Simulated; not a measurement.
# AgPbF2: from a guess to a relaxed structure

Where does this trial cell of AgPbF2 go when cell and atoms are let free?

Computed with an electronic-structure code (DFT PBE, scalar-relativistic, plane waves, PAW, unless a step's input says otherwise).

**1. The system as given**

The structure is trigonal, space group P-3m1 (No. 164). Conventional cell: a = 3.062 Å, b = 3.062 Å, c = 5.030 Å, α = 90.00°, β = 90.00°, γ = 120.00°. Ag (site symmetry -3m) is surrounded by 6 F at 2.08 Å. Pb (site symmetry -3m) is surrounded by 6 F at 2.27 Å and 2 Ag at 2.51 Å. Around F (site symmetry 3m) lie 3 Ag at 2.08 Å and 3 Pb at 2.27 Å.

Coordinates:

```cif
data_structure
_symmetry_space_group_name_H-M 'P 1'
_symmetry_Int_Tables_number 1
_cell_length_a 3.0615
_cell_length_b 3.0615
_cell_length_c 5.0295
_cell_angle_alpha 90.000
_cell_angle_beta 90.000
_cell_angle_gamma 120.000
_cell_volume 40.83
loop_
_atom_site_label
_atom_site_type_symbol
_atom_site_fract_x
_atom_site_fract_y
_atom_site_fract_z
_atom_site_occupancy
Ag1 Ag 0.00000 0.00000 0.00000 1
Pb1 Pb 0.00000 0.00000 0.50000 1
F1 F 0.33333 0.66667 0.78320 1
F2 F 0.66667 0.33333 0.21680 1
```

Recipe of the guess: close-packed anion layers stacked AB|A, with sites between them filled layer by layer (P-3m1, No. 164). Lengths come from tabulated atomic sizes and are only a guess.

**2. Probe: one point on a coarse mesh**

Input file input.yaml:

```yaml
crystal:
  lattice:
    - [3.06153096, 0.0, 0.0]
    - [-1.53076548, 2.65136359, 0.0]
    - [0.0, 0.0, 5.02950526]
  atoms:
    - { symbol: Ag, position: [0.0, 0.0, 0.0] }
    - { symbol: Pb, position: [0.0, 0.0, 0.5] }
    - { symbol: F, position: [0.33333333, 0.66666667, 0.78319898] }
    - { symbol: F, position: [0.66666667, 0.33333333, 0.21680102] }
basis:
  ecutwfc: 420
kpoints:
  mp_grid: { grid: [6, 6, 4] }
hamiltonian:
  xc: pbe
scf:
  occupations: { method: gaussian, width: 0.1 }
  lower_state_search: "off"
output:
  forces: true
  stress: true
  eigenvalues: true
```

On the command line:

```console
> dft run input.yaml --threads 1 --pin off --max-ram 2048MiB --backend cpu --events-out ev --progress --plain --runs-dir out
```

Standard output, shortened:

```text
[...]
SCF converged after 8 iterations
Free energy (F): -21104.046752 eV
[...]
E sigma→0 (E₀):  -21104.040495 eV
Entropy (-TS):   -0.012514 eV (-3.129 meV/atom)
Fermi energy:    21.570518 eV
[...]
--- Forces (eV/Å), atoms counted from 1 ---
  atom   1  Ag    -0.00000000    -0.00000000     0.00000000
  atom   2  Pb    -0.00000000    -0.00000000     0.00000000
  atom   3  F      0.00000000     0.00000000     0.76329376
  atom   4  F     -0.00000000    -0.00000000    -0.76329376
[...]
--- Stress (GPa, compression-positive) ---
      132.805872       0.000000       0.000000
        0.000000     132.805872      -0.000000
        0.000000      -0.000000     175.548578
  P = ⅓ Tr σ = 147.0534 GPa (1470.534 kbar)
--- Band table (eV; the first three rows and the last of 24) ---
[...]
```

It took 2.2 s on 1 thread of Arm Neoverse V1, shared host; peak memory 0.32 GiB.

From the probe: pressure 147.1 GPa, largest force 0.76 eV/Å, gap on this mesh none (metal). A guess like this is first relaxed loosely on the coarse mesh.

(Continued in part 2 of 3.)
